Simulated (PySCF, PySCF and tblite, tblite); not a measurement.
**C₆H₁₃NSe: a path driven as rotation about a bond, and NMR exchange**

Aim: the barrier and rate of rotation about a bond in C₆H₁₃NSe (`CNC(=[Se])C(C)(C)C`), and what it does to NMR lines.

Computed with tblite 0.8.0 (tight binding) and PySCF 2.14.0 (DFT, with response routines of our own); each step states its level. Atoms count from 0 throughout.

## Step 1: The starting structure

21 atoms, charge 0, multiplicity 1; geometry from: force field or distance geometry start.

Bonds of the start (Å): C0–H10 1.10, C0–H8 1.11, C0–H9 1.11, C0–N1 1.46, C2–C4 1.49, C2–Se3 1.89, C4–C5 1.50, C4–C6 1.51, C4–C7 1.51, C5–H12 1.10, C5–H13 1.11, C5–H14 1.12, C6–H15 1.11, C6–H16 1.10, C6–H17 1.11, C7–H18 1.11, C7–H19 1.10, C7–H20 1.13, N1–C2 1.41, N1–H11 1.06.

## Step 2: GFN2-xTB relaxation, start minimum

Job settings and geometry (Å):

```
{"job": {"xc": "GFN2-xTB", "basis": "xTB", "kind": "relax"}, "charge": 0, "multiplicity": 1}
C      2.841500     0.457400    -0.232900
N      1.608100    -0.049500     0.365500
C      0.575800    -0.639900    -0.401100
Se     0.912600    -1.944400    -1.721800
C     -0.809500    -0.154500    -0.124400
C     -0.817200     1.318600    -0.407700
C     -1.183100    -0.332700     1.324800
C     -1.733100    -0.953600    -1.006600
H      3.421300    -0.367900    -0.692400
H      3.474900     0.942300     0.532000
H      2.535900     1.205500    -0.983100
H      1.437600    -0.026400     1.411500
H     -0.406500     1.592300    -1.388000
H     -1.844400     1.734700    -0.376400
H     -0.275800     1.827600     0.433400
H     -2.267400    -0.097500     1.422300
H     -0.957300    -1.359700     1.642500
H     -0.589600     0.361800     1.955300
H     -1.252400    -1.938900    -1.208600
H     -2.011100    -0.429700    -1.935500
H     -2.669400    -1.128500    -0.405400
```

Launch:

```console
$ OMP_NUM_THREADS=1 python ens_run.py task.json out
```

The driver reads the study from task.json and runs its stages one after another.

Log:

```text
step      E/eV     max force
  0    -694.79750    2.722
  1    -695.15246    1.734
  2    -695.31280    1.157
  3    -695.40345    0.912
  4    -695.47619    0.788
  5    -695.52673    0.574
  6    -695.56735    0.471
  7    -695.60244    0.477
  8    -695.62632    0.502
  9    -695.65142    0.485
 10    -695.68429    0.491
 11    -695.72522    0.661
 12    -695.76705    0.608
 13    -695.80234    0.362
 14    -695.82759    0.340
 15    -695.84679    0.351
 16    -695.85922    0.314
 17    -695.86663    0.327
 18    -695.87292    0.190
 19    -695.88002    0.164
 20    -695.89022    0.259
 21    -695.90416    0.309
 22    -695.92828    0.399
 23    -695.95718    0.395
 24    -695.98219    0.358
 25    -696.00092    0.303
 26    -696.01566    0.274
 27    -696.02769    0.277
 28    -696.03508    0.203
 29    -696.04090    0.196
 30    -696.04626    0.158
 31    -696.05494    0.212
 32    -696.06004    0.187
 33    -696.06551    0.153
 34    -696.06960    0.142
 35    -696.07468    0.166
 36    -696.07988    0.173
 37    -696.08372    0.127
 38    -696.08580    0.085
 39    -696.08721    0.102
 40    -696.08856    0.091
 41    -696.08981    0.077
 42    -696.09093    0.076
 43    -696.09208    0.085
 44    -696.09345    0.098
 45    -696.09477    0.082
 46    -696.09569    0.052
 47    -696.09628    0.047
 48    -696.09678    0.049
 49    -696.09726    0.047
 50    -696.09762    0.041
 51    -696.09790    0.044
 52    -696.09821    0.051
 53    -696.09869    0.055
 54    -696.09927    0.062
 55    -696.09984    0.061
 56    -696.10034    0.054
 57    -696.10087    0.062
 58    -696.10143    0.062
 59    -696.10192    0.047
 60    -696.10229    0.041
 61    -696.10263    0.040
 62    -696.10304    0.052
 63    -696.10352    0.055
 64    -696.10400    0.051
 65    -696.10436    0.045
 66    -696.10462    0.035
 67    -696.10484    0.032
 68    -696.10503    0.037
 69    -696.10519    0.032
 70    -696.10530    0.022
 71    -696.10541    0.025
 72    -696.10552    0.033
 73    -696.10562    0.030
 74    -696.10571    0.023
 75    -696.10580    0.021
 76    -696.10590    0.028
 77    -696.10601    0.036
 78    -696.10613    0.025
 79    -696.10623    0.025
 80    -696.10631    0.020
 81    -696.10637    0.026
 82    -696.10642    0.020
 83    -696.10647    0.017
 84    -696.10652    0.014
 85    -696.10657    0.024
 86    -696.10663    0.027
 87    -696.10668    0.018
 88    -696.10674    0.020
 89    -696.10679    0.029
 90    -696.10685    0.030
 91    -696.10691    0.023
 92    -696.10696    0.017
 93    -696.10701    0.018
 94    -696.10706    0.021
 95    -696.10710    0.018
 96    -696.10714    0.016
 97    -696.10718    0.017
 98    -696.10724    0.022
 99    -696.10732    0.028
100    -696.10740    0.027
101    -696.10748    0.024
102    -696.10757    0.022
103    -696.10767    0.031
104    -696.10778    0.032
105    -696.10790    0.024
106    -696.10803    0.026
107    -696.10818    0.028
108    -696.10834    0.037
109    -696.10849    0.037
110    -696.10861    0.032
111    -696.10872    0.024
112    -696.10876    0.043
113    -696.10887    0.020
114    -696.10892    0.013
115    -696.10897    0.011
116    -696.10900    0.011
117    -696.10905    0.014
118    -696.10910    0.017
119    -696.10914    0.014
120    -696.10918    0.015
121    -696.10923    0.014
122    -696.10928    0.014
123    -696.10932    0.018
124    -696.10936    0.014
125    -696.10939    0.013
126    -696.10943    0.014
127    -696.10948    0.016
128    -696.10953    0.020
129    -696.10958    0.017
130    -696.10962    0.019
131    -696.10968    0.018
132    -696.10974    0.021
133    -696.10980    0.021
134    -696.10986    0.020
135    -696.10994    0.026
136    -696.11002    0.022
137    -696.11006    0.015
138    -696.11009    0.013
139    -696.11011    0.012
140    -696.11013    0.009
141    -696.11015    0.006
142    -696.11016    0.007
143    -696.11017    0.005
144    -696.11018    0.006
145    -696.11018    0.005
146    -696.11019    0.004
147    -696.11019    0.004
148    -696.11019    0.004
149    -696.11020    0.004
150    -696.11020    0.004
151    -696.11020    0.004
152    -696.11021    0.004
153    -696.11021    0.004
154    -696.11021    0.004
155    -696.11021    0.005
156    -696.11022    0.006
157    -696.11022    0.006
158    -696.11023    0.006
159    -696.11024    0.006
160    -696.11024    0.005
161    -696.11025    0.005
162    -696.11026    0.007
163    -696.11026    0.008
164    -696.11028    0.009
165    -696.11029    0.008
166    -696.11030    0.010
167    -696.11031    0.009
168    -696.11033    0.009
169    -696.11034    0.010
170    -696.11036    0.011
171    -696.11038    0.011
172    -696.11040    0.012
173    -696.11042    0.012
174    -696.11044    0.008
175    -696.11046    0.011
176    -696.11047    0.013
177    -696.11048    0.010
178    -696.11051    0.011
179    -696.11053    0.009
180    -696.11055    0.009
181    -696.11056    0.009
182    -696.11057    0.007
183    -696.11058    0.007
184    -696.11059    0.007
185    -696.11059    0.006
186    -696.11061    0.007
187    -696.11062    0.009
188    -696.11064    0.007
189    -696.11065    0.006
190    -696.11066    0.006
191    -696.11067    0.005
192    -696.11068    0.007
193    -696.11069    0.009
194    -696.11070    0.011
195    -696.11071    0.010
196    -696.11072    0.009
197    -696.11074    0.010
198    -696.11076    0.009
199    -696.11077    0.009
200    -696.11078    0.012
201    -696.11080    0.013
202    -696.11082    0.011
203    -696.11083    0.009
204    -696.11084    0.005
205    -696.11085    0.005
206    -696.11086    0.004
207    -696.11086    0.004
208    -696.11086    0.004
209    -696.11087    0.003
210    -696.11087    0.002
```

The energy fell by 1.313 eV, and the atoms moved 0.51 Å (root mean square).

## Step 3: Relaxed scan, rotation

Job settings and geometry (Å):

```
{"job": {"xc": "GFN2-xTB", "basis": "xTB", "coordinate": [["t", [3, 2, 1, 0], 0.25], ["t", [3, 2, 1, 11], 0.25], ["t", [4, 2, 1, 0], 0.25], ["t", [4, 2, 1, 11], 0.25]], "kind": "drive"}, "charge": 0, "multiplicity": 1}
C      2.968389     0.203316    -0.085397
N      1.552863     0.313532     0.148044
C      0.634459    -0.357145    -0.543463
Se     1.129768    -1.476909    -1.857991
C     -0.809439    -0.105817    -0.144168
C     -1.127533     1.384173    -0.338557
C     -0.996187    -0.504676     1.327280
C     -1.772559    -0.926510    -0.998328
H      3.290770    -0.832686     0.042011
H      3.502855     0.842187     0.612091
H      3.205344     0.497123    -1.110627
H      1.251014     0.937368     0.881112
H     -0.937725     1.675162    -1.369598
H     -2.177085     1.565478    -0.119093
H     -0.532843     2.021261     0.313695
H     -2.040597    -0.389011     1.607289
H     -0.716429    -1.546360     1.470264
H     -0.398343     0.107584     2.000160
H     -1.572520    -1.988918    -0.885559
H     -1.664293    -0.670481    -2.049106
H     -2.798828    -0.731726    -0.696578
```

Log:

```text
point  coordinate     E/eV
  0    104.200     -696.07109
  1    118.500     -695.95569
  2    133.200     -695.77793
  3    148.300     -695.58380
  4    163.800     -695.41423
  5    179.800     -695.34162
  6    195.600     -695.38397
  7    211.100     -695.49686
  8    226.100     -695.63297
  9    240.700     -695.73845
 10    255.300     -695.80393
 11    270.000     -695.82914
```

The highest point is number 5, 16.8 kcal/mol above the first.

## Step 4: Nudged elastic band, leg 1

Changed since step 3:

```diff
@@ -1,2 +1,2 @@
-{"job": {"xc": "GFN2-xTB", "basis": "xTB", "coordinate": [["t", [3, 2, 1, 0], 0.25], ["t", [3, 2, 1, 11], 0.25], ["t", [4, 2, 1, 0], 0.25], ["t", [4, 2, 1, 11], 0.25]], "kind": "drive"}, "charge": 0, "multiplicity": 1}
+{"job": {"xc": "GFN2-xTB", "basis": "xTB", "kind": "neb"}, "charge": 0, "multiplicity": 1}
 C      2.968389     0.203316    -0.085397
```

Log:

```text
image   E - E0 / eV
  0       0.0000
  1       0.2109
  2       0.7673
  3       0.5495
  4       0.2793
  5       0.2231
  6       0.1732
```

The highest point is number 2, 17.7 kcal/mol above the first.

## Step 5: Saddle search, leg 1

Job settings and geometry (Å):

```
{"job": {"xc": "GFN2-xTB", "basis": "xTB", "kind": "saddle"}, "charge": 0, "multiplicity": 1}
C      2.628833     0.658333    -0.097089
N      1.575340    -0.049241     0.619066
C      0.637959    -0.696163    -0.216572
Se     1.099168    -1.993081    -1.344467
C     -0.770240    -0.190972    -0.043291
C     -0.773132     1.310400    -0.367986
C     -1.153217    -0.389924     1.431476
C     -1.772965    -0.911962    -0.935978
H      3.214152     0.005605    -0.757933
H      3.292672     1.115319     0.634086
H      2.173832     1.442086    -0.700981
H      2.011399    -0.738224     1.229255
H     -0.469318     1.474807    -1.399937
H     -1.775750     1.709725    -0.236007
H     -0.093772     1.841514     0.292298
H     -2.150017     0.006875     1.606857
H     -1.152118    -1.448704     1.682140
H     -0.447889     0.125351     2.077232
H     -1.789380    -1.976463    -0.713389
H     -1.515594    -0.785492    -1.985138
H     -2.769962    -0.509790    -0.773641
```

Log:

```text
step      E/eV     max force
  0    -695.34359   0.0090
  1    -695.34486   0.0567
  2    -695.34441   0.0107
  3    -695.34482   0.0145
  4    -695.34501   0.0101
  5    -695.34503   0.0044
  6    -695.34503   0.0000
lowest wavenumbers (cm-1): -159.3 40.5 161.8 183.7 205.9 212.4
```

Point group C1; 1 imaginary mode, 159i cm⁻¹, carried by C0, H11, N1, H10. Steps downhill from it reached both ends.

## Step 6: Saddle search, other pyramid

Job settings and geometry (Å):

```
{"job": {"xc": "GFN2-xTB", "basis": "xTB", "kind": "saddle"}, "charge": 0, "multiplicity": 1}
C      1.309329    -0.085143     2.045038
N      1.577653    -0.005434     0.614747
C      0.639162    -0.692725    -0.187107
Se     1.099321    -2.055846    -1.234863
C     -0.770908    -0.185736    -0.036848
C     -0.777979     1.320554    -0.332881
C     -1.174934    -0.413492     1.429103
C     -1.754923    -0.897175    -0.957833
H      0.311053     0.284262     2.314926
H      2.060868     0.501087     2.569708
H      1.388850    -1.125390     2.357800
H      1.588491     0.977410     0.348093
H     -0.489709     1.504282    -1.365810
H     -1.778171     1.717852    -0.177984
H     -0.088166     1.838938     0.326625
H     -2.181559    -0.037006     1.593330
H     -1.159184    -1.475723     1.664701
H     -0.490102     0.105428     2.093942
H     -1.782098    -1.962963    -0.743047
H     -1.469272    -0.765573    -1.999206
H     -2.753987    -0.491654    -0.818830
```

Log:

```text
step      E/eV     max force
  0    -692.46558   6.1105
  1    -693.50155   4.0841
  2    -694.21958   2.5716
  3    -694.46496   2.0047
  4    -694.64234   1.6054
  5    -694.79975   1.2814
  6    -694.94578   0.9108
  7    -695.04948   0.6745
  8    -695.12950   0.5247
  9    -695.15642   0.6084
 10    -695.16723   0.3561
 11    -695.18052   0.2481
 12    -695.17120   0.2147
 13    -695.16341   0.3610
 14    -695.17522   0.1349
 15    -695.17556   0.1693
 16    -695.17522   0.1261
 17    -695.17673   0.0906
 18    -695.17694   0.0277
 19    -695.17690   0.0380
 20    -695.17698   0.0073
 21    -695.17698   0.0000
lowest wavenumbers (cm-1): -265.7 63.5 163.2 195.7 209.1 215.8
```

Point group C1; 1 imaginary mode, 266i cm⁻¹, carried by H11, C0, N1. Steps downhill from it reached both ends.

## Step 7: Shieldings, start: PBE0/pcSseg-1

Job settings and geometry (Å):

```
{"job": {"kind": "nmr", "xc": "PBE0", "basis": "pcSseg-1", "pop": false}, "charge": 0, "multiplicity": 1}
C      2.968389     0.203316    -0.085397
N      1.552863     0.313532     0.148044
C      0.634459    -0.357145    -0.543463
Se     1.129768    -1.476909    -1.857991
C     -0.809439    -0.105817    -0.144168
C     -1.127533     1.384173    -0.338557
C     -0.996187    -0.504676     1.327280
C     -1.772559    -0.926510    -0.998328
H      3.290770    -0.832686     0.042011
H      3.502855     0.842187     0.612091
H      3.205344     0.497123    -1.110627
H      1.251014     0.937368     0.881112
H     -0.937725     1.675162    -1.369598
H     -2.177085     1.565478    -0.119093
H     -0.532843     2.021261     0.313695
H     -2.040597    -0.389011     1.607289
H     -0.716429    -1.546360     1.470264
H     -0.398343     0.107584     2.000160
H     -1.572520    -1.988918    -0.885559
H     -1.664293    -0.670481    -2.049106
H     -2.798828    -0.731726    -0.696578
```

Log:

```text
coarse grid: 75672 points
cycle   1  E = -2691.7666610221  dE = -1.072e-01  |g| = 7.622e-01  |ddm| = 4.131e+00
cycle   2  E = -2691.7030146828  dE =  6.365e-02  |g| = 7.213e-01  |ddm| = 1.464e+00
cycle   3  E = -2691.8053379826  dE = -1.023e-01  |g| = 4.033e-01  |ddm| = 1.242e+00
cycle   4  E = -2691.8447106098  dE = -3.937e-02  |g| = 7.126e-02  |ddm| = 4.944e-01
cycle   5  E = -2691.8457796210  dE = -1.069e-03  |g| = 2.170e-02  |ddm| = 9.995e-02
cycle   6  E = -2691.8459122779  dE = -1.327e-04  |g| = 4.037e-03  |ddm| = 3.275e-02
cycle   7  E = -2691.8459155838  dE = -3.306e-06  |g| = 1.953e-03  |ddm| = 5.567e-03
final grid: 161152 points
cycle   8  E = -2691.8459714021  dE =  1.022e-06  |g| = 2.965e-03  |ddm| = 5.217e-03
cycle   9  E = -2691.8459679456  dE =  3.457e-06  |g| = 4.912e-03  |ddm| = 6.435e-03
cycle  10  E = -2691.8459733154  dE = -5.370e-06  |g| = 4.671e-04  |ddm| = 4.197e-03
cycle  11  E = -2691.8459733546  dE = -3.920e-08  |g| = 9.169e-05  |ddm| = 5.115e-04
cycle  12  E = -2691.8459733571  dE = -2.472e-09  |g| = 1.317e-05  |ddm| = 1.217e-04
cycle  13  E = -2691.8459733571  dE = -3.365e-11  |g| = 3.848e-06  |ddm| = 1.261e-05
converged SCF energy = -2691.8459733571

GIAO shielding tensors (ppm)
atom      isotropic    diamagn.    paramagn.     s11        s22        s33       span
  0 C      149.326     241.720     -92.394    129.806    144.950    173.223     43.418
  1 N      104.202     329.465    -225.263    -36.053    165.715    182.945    218.998
  2 C      -50.447     258.594    -309.042   -216.650    -44.803    110.111    326.761
  3 Se    1009.728    2999.775   -1990.048     14.474    906.856   2107.853   2093.380
  4 C      143.783     244.588    -100.805    132.210    139.404    159.735     27.525
  5 C      154.926     248.269     -93.342    133.145    146.645    184.989     51.843
  6 C      154.936     248.402     -93.466    133.146    146.691    184.972     51.826
  7 C      151.961     245.703     -93.742    132.613    151.456    171.814     39.201
  8 H       28.074      28.112      -0.039     23.152     26.482     34.587     11.434
  9 H       28.576      27.456       1.119     23.842     27.059     34.826     10.984
 10 H       28.101      28.043       0.059     23.210     26.424     34.669     11.459
 11 H       24.833      37.958     -13.125     17.409     26.105     30.986     13.577
 12 H       30.449      31.230      -0.781     26.770     28.193     36.385      9.615
 13 H       30.503      31.604      -1.102     26.211     28.472     36.825     10.615
 14 H       30.647      32.683      -2.037     26.140     29.771     36.030      9.890
 15 H       30.501      31.725      -1.224     26.210     28.474     36.819     10.609
 16 H       30.451      31.353      -0.902     26.779     28.181     36.393      9.614
 17 H       30.644      32.815      -2.171     26.131     29.778     36.024      9.892
 18 H       29.679      30.748      -1.068     24.941     29.753     34.344      9.403
 19 H       29.667      30.807      -1.140     24.911     29.768     34.322      9.411
 20 H       30.972      30.865       0.107     26.610     29.138     37.168     10.558
```

Run time: 48 s. Hardware: 1 thread of Arm Neoverse V1, shared host; peak memory 0.97 GiB.

Key values: HOMO -5.44 eV, LUMO -0.72 eV; dipole 4.46 D.

## Step 8: Shieldings, saddle of leg 1: PBE0/pcSseg-1

Job settings and geometry (Å):

```
{"job": {"kind": "nmr", "xc": "PBE0", "basis": "pcSseg-1", "pop": false}, "charge": 0, "multiplicity": 1}
C      2.636115     0.652920    -0.140444
N      1.577653    -0.005434     0.614747
C      0.639162    -0.692725    -0.187107
Se     1.099321    -2.055846    -1.234863
C     -0.770908    -0.185736    -0.036848
C     -0.777979     1.320554    -0.332881
C     -1.174934    -0.413492     1.429103
C     -1.754923    -0.897175    -0.957833
H      3.195661    -0.037783    -0.785187
H      3.322264     1.119561     0.563260
H      2.190307     1.424922    -0.766164
H      2.010509    -0.663345     1.260497
H     -0.489709     1.504282    -1.365810
H     -1.778171     1.717852    -0.177984
H     -0.088166     1.838938     0.326625
H     -2.181559    -0.037006     1.593330
H     -1.159184    -1.475723     1.664701
H     -0.490102     0.105428     2.093942
H     -1.782098    -1.962963    -0.743047
H     -1.469272    -0.765573    -1.999206
H     -2.753987    -0.491654    -0.818830
```

Log:

```text
coarse grid: 75672 points
cycle   1  E = -2691.7382844302  dE = -1.824e-01  |g| = 7.803e-01  |ddm| = 4.146e+00
cycle   2  E = -2691.6933354630  dE =  4.495e-02  |g| = 7.161e-01  |ddm| = 1.032e+00
cycle   3  E = -2691.7736332234  dE = -8.030e-02  |g| = 3.763e-01  |ddm| = 8.867e-01
cycle   4  E = -2691.8069376244  dE = -3.330e-02  |g| = 1.181e-01  |ddm| = 4.802e-01
cycle   5  E = -2691.8104008299  dE = -3.463e-03  |g| = 2.226e-02  |ddm| = 1.560e-01
cycle   6  E = -2691.8105335754  dE = -1.327e-04  |g| = 4.592e-03  |ddm| = 3.210e-02
cycle   7  E = -2691.8105377984  dE = -4.223e-06  |g| = 1.652e-03  |ddm| = 4.937e-03
final grid: 161152 points
cycle   8  E = -2691.8105664433  dE =  1.590e-06  |g| = 2.950e-03  |ddm| = 5.623e-03
cycle   9  E = -2691.8105564915  dE =  9.952e-06  |g| = 6.702e-03  |ddm| = 1.011e-02
cycle  10  E = -2691.8105687863  dE = -1.229e-05  |g| = 7.331e-04  |ddm| = 7.350e-03
cycle  11  E = -2691.8105689028  dE = -1.165e-07  |g| = 6.994e-05  |ddm| = 6.782e-04
cycle  12  E = -2691.8105689040  dE = -1.156e-09  |g| = 1.400e-05  |ddm| = 8.287e-05
cycle  13  E = -2691.8105689041  dE = -5.730e-11  |g| = 3.345e-06  |ddm| = 1.800e-05
converged SCF energy = -2691.8105689041

GIAO shielding tensors (ppm)
atom      isotropic    diamagn.    paramagn.     s11        s22        s33       span
  0 C      139.996     243.903    -103.907    101.106    136.690    182.191     81.084
  1 N      160.237     321.842    -161.605     71.999    177.320    231.391    159.392
  2 C     -138.587     257.866    -396.452   -398.149   -108.050     90.439    488.588
  3 Se    -486.031    2999.343   -3485.374  -2794.461   -737.533   2073.900   4868.361
  4 C      124.950     243.721    -118.771     93.140    133.599    148.111     54.971
  5 C      157.664     248.485     -90.821    138.052    147.778    187.162     49.110
  6 C      153.010     248.043     -95.033    130.479    142.195    186.355     55.877
  7 C      152.271     246.299     -94.028    138.116    146.662    172.035     33.919
  8 H       28.217      29.039      -0.823     23.373     28.214     33.063      9.690
  9 H       28.493      28.016       0.477     24.687     26.278     34.513      9.826
 10 H       29.392      29.885      -0.494     24.045     29.404     34.726     10.681
 11 H       29.862      33.498      -3.636     23.517     27.602     38.467     14.949
 12 H       30.821      31.613      -0.791     27.605     28.102     36.758      9.153
 13 H       30.539      31.516      -0.976     26.875     28.476     36.267      9.392
 14 H       29.433      31.656      -2.223     25.089     29.305     33.905      8.815
 15 H       30.485      31.163      -0.678     26.996     28.093     36.365      9.369
 16 H       30.814      31.293      -0.479     27.112     28.337     36.993      9.881
 17 H       29.492      31.277      -1.785     24.943     29.572     33.960      9.017
 18 H       29.699      31.013      -1.314     25.733     28.773     34.591      8.859
 19 H       29.909      30.770      -0.861     26.413     28.618     34.696      8.283
 20 H       30.580      30.561       0.020     26.424     29.018     36.300      9.876
```

Run time: 47 s. Hardware: 1 thread of Arm Neoverse V1, shared host; peak memory 1.1 GiB.

This run: HOMO -6.02 eV, LUMO -2.22 eV; dipole 1.83 D.

(Part 1 of 2 ends here.)
